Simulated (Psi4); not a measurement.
**UHF/cc-pVTZ-DK (density fitting) run of [Se2]−**

What is the energy change on altering one bond length of [Se2]− at UHF/cc-pVTZ-DK (density fitting)? 

The results are computed with Psi4 1.11.

## (1) The system as given

[Se2]− has 2 atoms, charge -1, and is taken as a doublet. The shape comes from GFN2-xTB, which is rough for such elements, and wasn't checked as a minimum.

Bond lengths: Se1–Se2 2.255 Å.

## (2) A single-point energy at UHF/cc-pVTZ-DK (density fitting)

Contents of input.inp:

```
memory 1600 mb

molecule system {
  -1 2
  Se    -1.34981247     1.64581917    -0.09476977
  Se     1.34981247    -1.64581917     0.09476977
  units bohr
  no_reorient
  no_com
}

set reference uhf

e_tot = energy('scf/cc-pVTZ-DK')
print_variables()
```

Launch:

```
$ psi4 -n 1 input.inp input.out
```

input.out, cut to the lines that bear on the results:

```text
[...]
  Running in ci symmetry.
[...]
  Nuclear repulsion =  271.277931020569667
[...]
  Multiplicity = 2
[...]
  Nalpha       = 35
  Nbeta        = 34
[...]
    Number of basis functions: 86
[...]
   @DF-UHF iter   2: -4762.87301294104873   -6.28982e-01   1.64450e-02 ADIIS/DIIS
[...]
   @DF-UHF iter   8: -4763.03937394302739   -7.33316e-08   4.95064e-07 DIIS
[...]
   @S^2 Observed:                7.747536064E-01
[...]
  @DF-UHF Final Energy: -4763.03937394302739
[...]
 Multipole Moments:
 ------------------------------------------------------------------------------------
     Multipole            Electronic (a.u.)      Nuclear  (a.u.)        Total (a.u.)
 ------------------------------------------------------------------------------------
 L = 1.  Multiply by 2.5417464519 to convert [e a0] to [Debye]
 Dipole X            :          0.0000000            0.0000000            0.0000000
 Dipole Y            :          0.0000000            0.0000000            0.0000000
 Dipole Z            :          0.0000000            0.0000000            0.0000000
 Magnitude           :                                                    0.0000000
[...]
```

Wall time 5.4 s (1 thread of Intel Xeon 6975P-C (Granite Rapids), shared host); peak memory 0.61 GiB.

## (3) The distorted shape, same level

Contents of job.in:

```
memory 1600 mb

molecule {
  -1 2
  Se
  Se 1 2.209885
  no_reorient
  no_com
}

set globals {
  reference uhf
}

E, wfn = energy("scf/cc-pVTZ-DK", return_wfn=True)
```

Launch:

```
$ psi4 job.in job.out -n 1
```

job.out, cut to the lines that bear on the results:

```text
[...]
  Running in d2h symmetry.
[...]
  Nuclear repulsion =  276.814791509295787
[...]
  Multiplicity = 2
[...]
  Nalpha       = 35
  Nbeta        = 34
[...]
    Number of basis functions: 86
[...]
   @DF-UHF iter   1: -4762.24599557722831   -5.54776e+00   5.70975e-02 ADIIS/DIIS
[...]
   @DF-UHF iter   8: -4763.04122965805527   -7.63566e-08   9.52653e-07 DIIS
[...]
   @S^2 Observed:                7.741975223E-01
[...]
  @DF-UHF Final Energy: -4763.04122965805527
   => Energetics <=
    Nuclear Repulsion Energy =            276.8147915092957874
    One-Electron Energy =               -7228.0417401583927131
    Two-Electron Energy =                2188.1857189910415400
    Total Energy =                      -4763.0412296580552720
  UHF NO Occupations:
  HONO-2 :    8B1u 1.9980324
  HONO-1 :    4B3u 1.9917737
[...]
 Multipole Moments:
 ------------------------------------------------------------------------------------
     Multipole            Electronic (a.u.)      Nuclear  (a.u.)        Total (a.u.)
 ------------------------------------------------------------------------------------
 L = 1.  Multiply by 2.5417464519 to convert [e a0] to [Debye]
 Dipole X            :          0.0000000            0.0000000            0.0000000
 Dipole Y            :          0.0000000            0.0000000            0.0000000
 Dipole Z            :          0.0000000            0.0000000            0.0000000
 Magnitude           :                                                    0.0000000
[...]
```

Wall time 5.1 s (1 thread of Intel Xeon 6975P-C (Granite Rapids), shared host); peak memory 0.61 GiB.

## (4) What came out

At UHF/cc-pVTZ-DK (density fitting):

| quantity | value |
| --- | --- |
| first shape: total energy | -4763.03937 Eh |
| first shape: HOMO energy (highest over α and β) | -2.01 eV |
| first shape: LUMO energy (lowest over α and β) | 5.45 eV |
| first shape: ⟨S²⟩ | 0.775 |
| distorted shape: total energy | -4763.04123 Eh |
| distorted shape: HOMO energy (highest over α and β) | -1.89 eV |
| distorted shape: LUMO energy (lowest over α and β) | 5.58 eV |
| distorted shape: ⟨S²⟩ | 0.774 |
| energy change with the Se1–Se2 bond shortened from 2.255 to 2.210 Å | -0.050 eV |

**Reading.** With the Se1–Se2 bond shortened from 2.255 to 2.210 Å the energy falls by 0.05 eV (4.9 kJ/mol). The first shape isn't relaxed at this level, so the change isn't measured from a minimum. The basis (first shape) was made for a relativistic Hamiltonian, but the run is non-relativistic. The basis (distorted shape) was made for a relativistic Hamiltonian, but the run is non-relativistic.
